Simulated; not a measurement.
# NiF2 (CdI2 type): how the settings move a single-point run

Question: which choices in the input matter for NiF2 (CdI2 type)?

Computed with an electronic-structure code (reference: DFT PBE+U, scalar-relativistic, plane waves, PAW, unless a step's input says otherwise).

4 further runs of the same task are left out: 2 that didn't finish, 2 set aside as unsound or not needed. Runs told in other sessions of the task aren't counted.

### Step 1. The starting structure

It takes space group P-3m1 (No. 164, trigonal). Conventional cell: a = 3.127 Å, b = 3.127 Å, c = 5.120 Å, α = 90.00°, β = 90.00°, γ = 120.00°. Around Ni (site symmetry -3m) lie 6 F at 2.06 Å. Around F (site symmetry 3m) lie 3 Ni at 2.06 Å.

Structure file:

```xyz
3
Lattice="3.1273 0.0000 0.0000 -1.5636 2.7083 0.0000 0.0000 0.0000 5.1195" Properties=species:S:1:pos:R:3 pbc="T T T"
Ni    0.0000    0.0000    0.0000
F     0.0000    1.8055    0.9840
F     1.5636    0.9028    4.1355
```

### Step 2. Reference

Contents of input.yaml:

```yaml
crystal:
  lattice:
    - [3.1272857765, 0.0, 0.0]
    - [-1.5636428883, 2.7083089273, 0.0]
    - [0.0, 0.0, 5.119520107]
  atoms:
    - { symbol: Ni, position: [0.0, 0.0, 0.0], spin: 1.94 }
    - { symbol: F, position: [0.3333333333, 0.6666666667, 0.1922119687] }
    - { symbol: F, position: [0.6666666667, 0.3333333333, 0.8077880313] }
basis:
  ecutwfc: 420
  ecutrho_ratio: 4
kpoints:
  mp_grid: { grid: [10, 10, 6] }
  band_path:
    path:
      - [[0.0, 0.0, 0.0], [0.5, 0.0, 0.0], [0.33333333, 0.33333333, 0.0], [0.0, 0.0, 0.0], [0.0, 0.0, 0.5], [0.5, 0.0, 0.5], [0.33333333, 0.33333333, 0.5], [0.0, 0.0, 0.5]]
      - [[0.5, 0.0, 0.5], [0.5, 0.0, 0.0]]
      - [[0.33333333, 0.33333333, 0.5], [0.33333333, 0.33333333, 0.0]]
    npoints: 14
hamiltonian:
  xc: pbe
  hubbard: { sites: [{ species: Ni, l: d, u_eff: 6.2 }] }
scf:
  occupations: { method: gaussian, width: 0.05 }
  lower_state_search: "off"
  n_extra_bands: 13
output:
  forces: true
  stress: true
  eigenvalues: true
  populations: true
  hubbard: { sites: [{ species: Ni, l: d }] }
  dos: { projected: true, de: 0.02, nscf_kmesh: { grid: [15, 15, 9] } }
  bader: true
  write_density: true
  write_potential: true
  elf: true
  volumetric_format: npy
magnetization:
  spin_polarized: true
checkpoint:
  read: start.run
  write: ck
  compress: false
  write_wavefunctions: false
  write_every: 100000
```

Launch:

```sh
dft run input.yaml --threads 2 --pin off --max-ram 2662MiB --backend cpu --events-out ev --progress --plain --runs-dir out
```

Excerpt of the output:

```text
[...]
Basis set: ecut = 420 eV, 845 PW (Γ), exchange–correlation on 48×48×72 points (8 copies of the dense FFT grid, shifted against one another)
[...]
Magnetic group: BNS 164.85 (UNI 1315), of the structure as read, at distance tolerance 3.5e-5 Å
k-points: 72 of 600
[...]
SCF iter   1: F=—  HF=-7455.096298 eV  |F-HF|=—  |Δ(HF+E_count)|=         —  Δρ=1.92e-7 (↑1.10e-7 ↓1.92e-7)  dr2=9.86e-12  dr2_m=3.39e-12  M=2.000 μB ∫|m|=2.020 μB  β_m=0.30  ethr=3.16e-8  ⟨swp⟩=3.0  Hψ=30386  notcnv=0
[...]
preconditioner: auto → none  [insulator: Δε(μ)=5.234 eV  Ē_g=23.310 eV  σ=0.050 eV  W_gap=1.00  n_scr=10 (ndim 8)  ℏωp=27.6 eV  f_vac=0.322  D(μ)=0.00/eV (n_scr^D=0)  ε∞_Penn≈2.4]
SCF iter   2: F=-7455.096298 eV  HF=-7455.096298 eV  |F-HF|=0.00e0  |Δ(HF+E_count)|=   3.09e-9  Δρ=1.13e-7 (↑4.91e-8 ↓1.13e-7)  dr2=2.45e-12  dr2_m=1.32e-12  M=2.000 μB ∫|m|=2.020 μB  ethr=1.00e-12  ⟨swp⟩=9.3  Hψ=22359  notcnv=0
[...]
SCF converged after 2 iterations
Magnetization: 2.0000 μB (17.0000 up, 15.0000 down)
[...]
Free energy (F): -7455.096298 eV
[...]
E sigma→0 (E₀):  -7455.096298 eV
Fermi energy:    4.189647 eV
[...]
  P = ⅓ Tr σ = -0.0506 GPa (-0.506 kbar)
[...]
```

Wall time 22 s (2 threads of Arm Neoverse V2, shared host); peak memory 0.58 GiB.

### Step 3. Changed: ecutwfc 250 eV, xc_grid 4, chi_scale 0.0, lower_state_search left out

Contents of input.yaml:

```yaml
crystal:
  lattice:
    - [3.127285776475, 2.886742520574e-11, 0.0]
    - [-1.563642888263, 2.708308927307, 0.0]
    - [0.0, 0.0, 5.119520107]
  atoms:
    - { symbol: Ni, position: [0.0, 0.0, 0.0], spin: 2.0 }
    - { symbol: F, position: [0.3333333333333, 0.6666666666667, 0.1922119687] }
    - { symbol: F, position: [0.6666666666667, 0.3333333333333, 0.8077880313] }
basis:
  ecutwfc: "250 eV"
  ecutrho_ratio: 4
  xc_grid: 4
kpoints:
  mp_grid: { grid: [10, 10, 6] }
hamiltonian:
  xc: pbe
  hubbard: { sites: [{ species: Ni, l: d, u_eff: 6.2 }] }
scf:
  occupations: { method: gaussian, width: 0.05 }
  initial_density: { chi_scale: 0.0 }
output:
  forces: true
  stress: true
magnetization:
  spin_polarized: true
```

Launch:

```sh
dft run input.yaml --threads 2 --pin off --max-ram 2662MiB --backend cpu --events-out ev --progress --plain --runs-dir out
```

The log of the run:

```text
Warning: basis.ecutwfc = 250 eV is below the records' recommended 420 eV, and the density's cutoff is lower with it unless basis.ecutrho_ratio is high enough to keep the records' density cutoff: compare with a run at a higher cutoff
Warning: basis.ecutrho_ratio = 4 (ecutrho = 1000 eV) is below the records' recommended 1680 eV
Warning: RAYON_NUM_THREADS=2 ignored (pool sized by the plan → 2); use --threads N
Ni: projections on atomic orbitals take those of the free atom [Ne] 3s2 3p6 3d8 4s2, of charge +0.00 (hamiltonian.pseudopotentials.projection_atoms); the dataset's partial waves leave at most 1.6e-6 of an orbital's norm unspanned inside its sphere
F: projections on atomic orbitals take those of the free atom [He] 2s2 2p5, of charge +0.00 (hamiltonian.pseudopotentials.projection_atoms); the dataset's partial waves leave at most 1.6e-8 of an orbital's norm unspanned inside its sphere
Engine: dft, aarch64-unknown-linux-gnu
Pseudopotentials: kind: paw
Pseudopotential: Ni, paw, valence charge 18, recommended cutoff 420 eV (normal), Ni.paw
Pseudopotential: F, paw, valence charge 7, recommended cutoff 420 eV (normal), F.paw
Functional definition: PBE
  parameter kappa = 0.804
  parameter beta = 0.06672455060314922
  exchange = pbe_x(kappa = kappa, mu = beta*pi^2/3)
  correlation = pbe_c(beta = beta)
Crystal: 3 atoms, lattice volume = 43.361 Å³
Basis set: ecut = 250 eV, 379 PW (Γ), exchange–correlation on 72×72×108 points (64 copies of the dense FFT grid, shifted against one another)
Bands: 21, of which v1, the nominal top of the filled ones, is band 16 counted from 1 (15 counted from 0)
Symmetry: 12 space group operations
Space group: P-3m1 (ITA 164), of the structure as read, at distance tolerance 3.5e-5 Å
Magnetic group: BNS 164.85 (UNI 1315), of the structure as read, at distance tolerance 3.5e-5 Å
k-points: 72 of 600
Non-local potential: Ni, projectors of the file, l = 0: 3, l = 1: 2, l = 2: 3, l = 3: 1
Non-local potential: F, projectors of the file, l = 0: 2, l = 1: 2, l = 2: 1
PAW form: soft (Blöchl's): semilocal exchange-correlation on the pseudo side does not see the compensation charge
PAW one-centre angular grid: Ni, 590 points (default); XC on 64 Gauss nodes
PAW one-centre angular grid: F, 110 points (default); XC on 64 Gauss nodes
Initial density: superposition of atomic densities (chi_scale 0, normalization cell)
Starting moments: Σ|m| = 2 μB on 1 of 3 sites
Initial wavefunctions: pseudopotential atomic-orbital guess
Functional: x = pbe(κ = 0.804, μ = 0.2195149727645171), c = pbe(β = 0.06672455060314922)
SCF iter   1: F=—  HF=-7444.006610 eV  |F-HF|=—  |Δ(HF+E_count)|=         —  Δρ=7.14e-2 (↑4.06e-2 ↓7.14e-2)  dr2=1.29e0  dr2_m=4.63e-1  M=2.000 μB ∫|m|=2.072 μB  β_m=0.30  ethr=3.10e-3  ⟨swp⟩=3.9  Hψ=11404  notcnv=0
preconditioner: auto → none  [insulator: Δε(μ)=0.322 eV  Ē_g=15.866 eV  σ=0.050 eV  W_gap=1.00  n_scr=10 (ndim 8)  ℏωp=27.6 eV  f_vac=0.278  D(μ)=0.00/eV (n_scr^D=0)  ε∞_Penn≈4.0]
SCF iter   2: F=—  HF=-7445.332507 eV  |F-HF|=—  |Δ(HF+E_count)|=    1.33e0  Δρ=5.45e-2 (↑2.77e-2 ↓5.45e-2)  dr2=5.64e-1  dr2_m=2.59e-1  M=2.000 μB ∫|m|=2.084 μB  β_m=0.30  ethr=3.10e-3  ⟨swp⟩=2.0  Hψ=4789  notcnv=0  defer=84
SCF iter   3: F=—  HF=-7446.107641 eV  |F-HF|=—  |Δ(HF+E_count)|=   7.75e-1  Δρ=2.63e-2 (↑1.49e-2 ↓2.63e-2)  dr2=4.41e-2  dr2_m=1.43e-1  M=2.000 μB ∫|m|=2.088 μB  β_m=1.00  ethr=1.76e-3  ⟨swp⟩=2.1  Hψ=4348  notcnv=0  defer=114
SCF iter   4: F=—  HF=-7446.544645 eV  |F-HF|=—  |Δ(HF+E_count)|=   4.37e-1  Δρ=1.21e-2 (↑2.62e-3 ↓1.21e-2)  dr2=6.98e-2  dr2_m=1.09e-2  M=2.000 μB ∫|m|=2.110 μB  β_m=1.00  ethr=1.38e-4  ⟨swp⟩=2.6  Hψ=7189  notcnv=0  defer=115
SCF iter   5: F=—  HF=-7446.813327 eV  |F-HF|=—  |Δ(HF+E_count)|=   2.69e-1  Δρ=8.55e-3 (↑5.34e-3 ↓8.55e-3)  dr2=7.03e-2  dr2_m=1.04e-3  M=2.000 μB ∫|m|=2.112 μB  β_m=1.00  ethr=1.38e-4  ⟨swp⟩=2.0  Hψ=3401  notcnv=0  defer=115
SCF iter   6: F=—  HF=-7447.005647 eV  |F-HF|=—  |Δ(HF+E_count)|=   1.92e-1  Δρ=1.40e-2 (↑1.02e-2 ↓1.40e-2)  dr2=2.13e-1  dr2_m=1.46e-3  M=2.000 μB ∫|m|=2.114 μB  β_m=1.00  ethr=1.38e-4  ⟨swp⟩=2.0  Hψ=4676  notcnv=0  defer=114
SCF iter   7: F=—  HF=-7447.046258 eV  |F-HF|=—  |Δ(HF+E_count)|=   4.06e-2  Δρ=6.66e-3 (↑6.66e-3 ↓6.35e-3)  dr2=6.07e-2  dr2_m=3.80e-5  M=2.000 μB ∫|m|=2.111 μB  β_m=0.30  ethr=1.38e-4  ⟨swp⟩=2.2  Hψ=5439  notcnv=0  defer=114
SCF iter   8: F=—  HF=-7447.080446 eV  |F-HF|=—  |Δ(HF+E_count)|=   3.42e-2  Δρ=4.10e-3 (↑4.10e-3 ↓4.07e-3)  dr2=2.33e-2  dr2_m=4.65e-5  M=2.000 μB ∫|m|=2.111 μB  β_m=0.30  ethr=1.38e-4  ⟨swp⟩=2.0  Hψ=4186  notcnv=0  defer=114
Mixer restart at iter 8: flushing history
spin-set hold released at iteration 8 (site moments contracting): the magnetisation degrees of freedom join the quasi-Newton model from the next iteration; the mixer history was flushed
SCF iter   9: F=—  HF=-7447.097363 eV  |F-HF|=—  |Δ(HF+E_count)|=   1.69e-2  Δρ=1.54e-3 (↑1.29e-3 ↓1.54e-3)  dr2=1.13e-3  dr2_m=1.14e-4  M=2.000 μB ∫|m|=2.110 μB  β_m=0.43  ethr=7.28e-5  ⟨swp⟩=2.0  Hψ=4809  notcnv=0  defer=114
SCF iter  10: F=—  HF=-7447.116559 eV  |F-HF|=—  |Δ(HF+E_count)|=   1.92e-2  Δρ=2.15e-3 (↑9.74e-4 ↓2.15e-3)  dr2=3.04e-3  dr2_m=1.62e-4  M=2.000 μB ∫|m|=2.110 μB  β_m=0.47  ethr=3.54e-6  ⟨swp⟩=2.0  Hψ=6411  notcnv=0  defer=113
SCF iter  11: F=—  HF=-7447.121110 eV  |F-HF|=—  |Δ(HF+E_count)|=   4.55e-3  Δρ=9.19e-4 (↑3.83e-4 ↓9.19e-4)  dr2=4.56e-5  dr2_m=1.48e-4  M=2.000 μB ∫|m|=2.110 μB  β_m=0.74  ethr=3.54e-6  ⟨swp⟩=2.1  Hψ=4527  notcnv=0  defer=113
SCF iter  12: F=—  HF=-7447.121556 eV  |F-HF|=—  |Δ(HF+E_count)|=   4.45e-4  Δρ=4.50e-4 (↑7.60e-5 ↓4.50e-4)  dr2=3.02e-5  dr2_m=2.02e-5  M=2.000 μB ∫|m|=2.109 μB  β_m=0.87  ethr=1.43e-7  ⟨swp⟩=2.0  Hψ=5643  notcnv=0  defer=113
SCF iter  13: F=—  HF=-7447.121660 eV  |F-HF|=—  |Δ(HF+E_count)|=   1.04e-4  Δρ=2.87e-4 (↑1.61e-4 ↓2.87e-4)  dr2=3.80e-5  dr2_m=5.64e-6  M=2.000 μB ∫|m|=2.109 μB  β_m=0.89  ethr=9.44e-8  ⟨swp⟩=2.0  Hψ=5215  notcnv=0  defer=113
SCF iter  14: F=—  HF=-7447.121673 eV  |F-HF|=—  |Δ(HF+E_count)|=   1.37e-5  Δρ=1.59e-4 (↑1.58e-4 ↓1.59e-4)  dr2=1.99e-5  dr2_m=1.01e-6  M=2.000 μB ∫|m|=2.109 μB  β_m=0.75  ethr=9.44e-8  ⟨swp⟩=2.0  Hψ=5183  notcnv=0  defer=113
iter 15 did not close the SCF: its close was put off for a magnetic moment that had not settled (scf_convergence_deferred on its scf_iter line)
SCF iter  15: F=-7447.121667 eV  HF=-7447.121667 eV  |F-HF|=1.71e-8  |Δ(HF+E_count)|=   6.07e-6  Δρ=1.37e-5 (↑9.74e-6 ↓1.37e-5)  dr2=2.09e-8  dr2_m=5.15e-8  M=2.000 μB ∫|m|=2.109 μB  β_m=0.81  ethr=3.13e-10  ⟨swp⟩=3.0  Hψ=13191  notcnv=0
SCF iter  16: F=-7447.121667 eV  HF=-7447.121667 eV  |F-HF|=1.15e-9  |Δ(HF+E_count)|=   4.72e-8  Δρ=3.33e-6 (↑3.28e-6 ↓3.33e-6)  dr2=3.62e-9  dr2_m=3.88e-9  M=2.000 μB ∫|m|=2.109 μB  ethr=6.52e-11  ⟨swp⟩=1.9  Hψ=9238  notcnv=0
SCF 1 converged in 16 iterations: F = -7447.121667 eV  dr2 = 3.62e-9
Symmetry: 4 space group operations
k-points: 172 of 600
Initial density: read from a saved state, or passed on in memory by an earlier SCF of this step, an earlier step, the calling program or the single point that the run made first
Starting moments: Σ|m| = 2 μB on 1 of 3 sites; this step starts from the density that it was given
Initial wavefunctions: those read from a saved state, or passed on in memory by an earlier step or the calling program
iter 1 solved again at ethr=1.13e-11 eV; its pass at ethr=3.13e-6 eV (dr2=3.61e-9 eV) is discarded
SCF iter   1: F=—  HF=-7447.121667 eV  |F-HF|=—  |Δ(HF+E_count)|=         —  Δρ=3.32e-6 (↑3.27e-6 ↓3.32e-6)  dr2=3.61e-9  dr2_m=3.86e-9  M=2.000 μB ∫|m|=2.109 μB  ethr=1.13e-11  ⟨swp⟩=1.0  Hψ=37501  notcnv=0
preconditioner: auto → none  [insulator: Δε(μ)=4.735 eV  Ē_g=16.549 eV  σ=0.050 eV  W_gap=1.00  n_scr=10 (ndim 8)  ℏωp=27.6 eV  f_vac=0.310  D(μ)=0.00/eV (n_scr^D=0)  ε∞_Penn≈3.8]
an SCF along what the orbitals of the run's state read of its open shells (or to have them read: on a GPU, or by another smearing), with 8 of the crystal's symmetry operations given up (172 k-points in place of 72), reached no lower state that the run goes on to. This is no proof of a minimum
SCF converged after 16 iterations
Magnetization: 2.0000 μB (17.0000 up, 15.0000 down)
Absolute magnetization: 2.1065 μB (∫|ρ↑−ρ↓|, with the PAW one-centre terms)
Spin contamination: 0.0010 ħ² per cell (⟨S²⟩ above its minimum at these occupations)
Per-site moments (μB) at R_I (Å): [(1.7690636277033895, 0.8482160709052078), (0.07941867180493016, 0.8482160709052078), (0.07941867180493041, 0.8482160709052078)]
Free energy (F): -7447.121667 eV
Harris-Foulkes:  -7447.121667 eV  (|F-HF|=1.15e-9)
Internal energy: -7447.121667 eV  (E = F + TS)
E sigma→0 (E₀):  -7447.121667 eV
Fermi energy:    3.892004 eV
--- Per-component energies (eV) ---
  E_band       = -670.373212
  E_kinetic    = 718.346036
  E_local      = -7162.168872  (includes V_loc(G=0)·N_el)
  E_nonlocal   = 783.566591
  E_hartree    = 3012.895299
  E_xc         = -247.999033
  E_vxc        = -318.217012  (∫ρ·V_xc dr)
  E_hubbard    = 0.563959  (on-site DFT+U / exact-exchange correction)
  E_vhub       = -24.219152  (the Hubbard potential's part of the band-sum identity)
  E_paw        = -2044.463452  (= ΣΔE_a)
  E_vpaw       = -693.486850  (= ΣTr[D̂ρ^β])
  E_aug_tail   = 0.012344  (compensation charges beyond the density's cutoff)
  E_ewald      = -2507.874540
  E_smearing   = -0.000000  (= −TS)
  E_closure    = 0.000000  (closes the sum)
  Σ components = -7447.121667   (vs F -7447.121667, Δ=0.00e0)
--- Forces (eV/Å), atoms counted from 1 ---
  atom   1  Ni    -0.00000000    -0.00000000     0.00000000
  atom   2  F      0.00000000     0.00000000    -0.42023185
  atom   3  F     -0.00000000     0.00000000     0.42023185
  max |Σ_I F_I| component: 5.55e-17 eV/Å
--- Stress (GPa, compression-positive) ---
       -4.619000      -0.000000       0.000000
       -0.000000      -4.619000       0.000000
        0.000000      -0.000000      -3.857596
  P = ⅓ Tr σ = -4.3652 GPa (-43.652 kbar)
Occupation matrices written to <dir>
```

It took 6.8 s on 2 threads of Arm Neoverse V2, shared host; peak memory 0.54 GiB.

Changing the cutoff, numerical grids, start and search for lower states moves the energy by +2.66 eV/atom, and the pressure goes from -0.1 to -4.4 GPa, the gap on the mesh goes from 5.23 to 4.74 eV, the absolute moment goes from 2.02 to 2.11 μB and the largest force goes from 0.00 to 0.42 eV/Å. The log warns that the cutoff is under what these potentials recommend, so the shift holds truncation error.

(Part 1 of 3 ends here.)
